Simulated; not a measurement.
# Si24H8O slab: relaxing the atoms and phonons, part 2 of 2

The task, for Si24H8O slab: 2 runs in a chain (relaxing the atoms and phonons).

DFT PBE, scalar-relativistic, plane waves, PAW.

## 3. Phonons

It takes the final geometry of step 2.

input.yaml

```yaml
crystal:
  lattice:
    - [7.680594, 0.0, 0.0]
    - [3.840297, 6.651589, 0.0]
    - [0.0, 0.0, 25.055076]
  atoms:
    - { symbol: Si, position: [0.0, 0.0, 0.359209] }
    - { symbol: Si, position: [0.5, 0.0, 0.359209] }
    - { symbol: Si, position: [0.0, 0.5, 0.359209] }
    - { symbol: Si, position: [0.5, 0.5, 0.359209] }
    - { symbol: Si, position: [0.166667, 0.166667, 0.390496] }
    - { symbol: Si, position: [0.666667, 0.166667, 0.390496] }
    - { symbol: Si, position: [0.166667, 0.666667, 0.390496] }
    - { symbol: Si, position: [0.666667, 0.666667, 0.390496] }
    - { symbol: Si, position: [0.1660087365, 0.1677442513, 0.4846431794] }
    - { symbol: Si, position: [0.6661451692, 0.1677736137, 0.4846465821] }
    - { symbol: Si, position: [0.1663255974, 0.6671476264, 0.484388842] }
    - { symbol: Si, position: [0.6699367823, 0.6598653488, 0.4853704045] }
    - { symbol: Si, position: [-0.1627050828, 0.3253264488, 0.5204127757] }
    - { symbol: Si, position: [0.3326499722, 0.3345844461, 0.5163955771] }
    - { symbol: Si, position: [-0.1680842027, 0.833957688, 0.5149488289] }
    - { symbol: Si, position: [0.3339070018, 0.8339600043, 0.514966518] }
    - { symbol: Si, position: [-0.1818826291, 0.3638134108, 0.6163693261] }
    - { symbol: Si, position: [0.3291645935, 0.341633023, 0.6104778714] }
    - { symbol: Si, position: [-0.1736953299, 0.8433358787, 0.6082009841] }
    - { symbol: Si, position: [0.3303654074, 0.8432939396, 0.6082176013] }
    - { symbol: Si, position: [0.030170486, -0.060356744, 0.6523327743] }
    - { symbol: Si, position: [0.4958894884, 0.0082045031, 0.6414528068] }
    - { symbol: Si, position: [-0.0036979042, 0.5183843957, 0.6410332201] }
    - { symbol: Si, position: [0.4853784176, 0.5182873634, 0.6410113586] }
    - { symbol: H, position: [0.0800677588, -0.160209778, 0.7059880852] }
    - { symbol: H, position: [0.4990091745, 0.0020551595, 0.7013960855] }
    - { symbol: H, position: [-0.0039040859, 0.5245600162, 0.7009729736] }
    - { symbol: H, position: [0.4793786759, 0.5245068469, 0.7009502581] }
    - { symbol: H, position: [0.0, 0.0, 0.299341] }
    - { symbol: H, position: [0.5, 0.0, 0.299341] }
    - { symbol: H, position: [0.0, 0.5, 0.299341] }
    - { symbol: H, position: [0.5, 0.5, 0.299341] }
    - { symbol: O, position: [-0.0916838328, 0.183558285, 0.6630226168] }
scf:
  occupations: { method: fixed }
output: {}
hamiltonian:
  xc: pbe
kpoints:
  mp_grid: { grid: [3, 3, 1] }
efield:
  axis: 3
  dipole_correction: true
phonons:
  method: fd
  supercell: [1, 1, 1]
  amplitude: 0.015
  rigid_motions: translations
  displaced_sites: [16, 18, 19, 20, 24, 32]
```

The run is started by

```sh
$ dft run input.yaml --threads 8 --pin off --max-ram 15360MiB --backend cpu --events-out ev --progress --plain --runs-dir out
```

The program printed, cut to the lines that bear on the results:

```text
Warning: RAYON_NUM_THREADS=8 ignored (pool sized by the plan → 8); use --threads N
[...]
Pseudopotentials: kind: paw
Pseudopotential: Si, paw, valence charge 4, recommended cutoff 420 eV (normal), Si.paw
Pseudopotential: H, paw, valence charge 1, recommended cutoff 420 eV (normal), H.paw
Pseudopotential: O, paw, valence charge 6, recommended cutoff 420 eV (normal), O.paw
Functional definition: PBE
[...]
Crystal: 33 atoms, lattice volume = 1280.018 Å³
Basis set: ecut = 420 eV, 24965 PW (Γ), exchange–correlation on 108×108×360 points (8 copies of the dense FFT grid, shifted against one another)
Bands: 88, of which v1, the nominal top of the filled ones, is band 55 counted from 1 (54 counted from 0)
Symmetry: 1 space group operations
k-points: 5 of 9 (time reversal used)
[...]
  force constants formed among 6 of 33 sites (Si 16, Si 18, Si 19, Si 20, H 24, O 32); the other 27 at rest. The modes move the named sites alone.
  the frequencies, the zero-point energy and the sums are of the block with the acoustic sum rule laid on its rows. Row sums over every site: 2.8e-4 eV/Å² at the most
  transpose residual: 6.9e-3 eV/Å²
  largest component of a force at the reference: 2.6e-3 eV/Å on a named site, 2.5e-1 eV/Å on a site at rest
  frequencies among the named sites at Γ of the cell (cm⁻¹): 140.72 162.96 177.67 208.27 258.49 357.75 364.31 368.41 373.79 386.82 418.80 453.74 496.71 636.76 650.96 779.31 952.42 2120.76
  unstable modes among the named sites: 0
  frequencies as built, with no sum rule (cm⁻¹): 140.72 162.96 177.66 208.27 258.48 357.75 364.30 368.41 373.79 386.81 418.80 453.74 496.71 636.76 650.96 779.31 952.42 2120.76
  zero-point energy: 0.577062 eV/cell   skipped modes (ω ≤ 0): 0
  not written: the harmonic force-constant file, the file of eigenvectors (these modes' are written with the force constants), the density of states and the dispersion, which are of every site
```

Run time: 1.9 min. Hardware: 8 threads of Intel Xeon 6975P-C (Granite Rapids), shared host; peak memory 2.8 GiB.

## 4. Results

This closing draws on all 2 parts.

| step | energy (eV) | gap on the mesh (eV) | time |
| --- | --- | --- | --- |
| 2 | -15953.272 | 1.11 | 35 s |

| quantity | value |
| --- | --- |
| local modes (step 3) | 387, 419, 454, 497, 637, 651, 779, 952, 2121 cm⁻¹ |

What this shows: The modes of step 3 move 6 of the 33 atoms alone, the rest held, so they are local, harmonic estimates and the soft ones are least sound.

The gaps are Kohn-Sham values of a semilocal functional, not quasiparticle or optical gaps. Such gaps usually fall short of the measured ones.
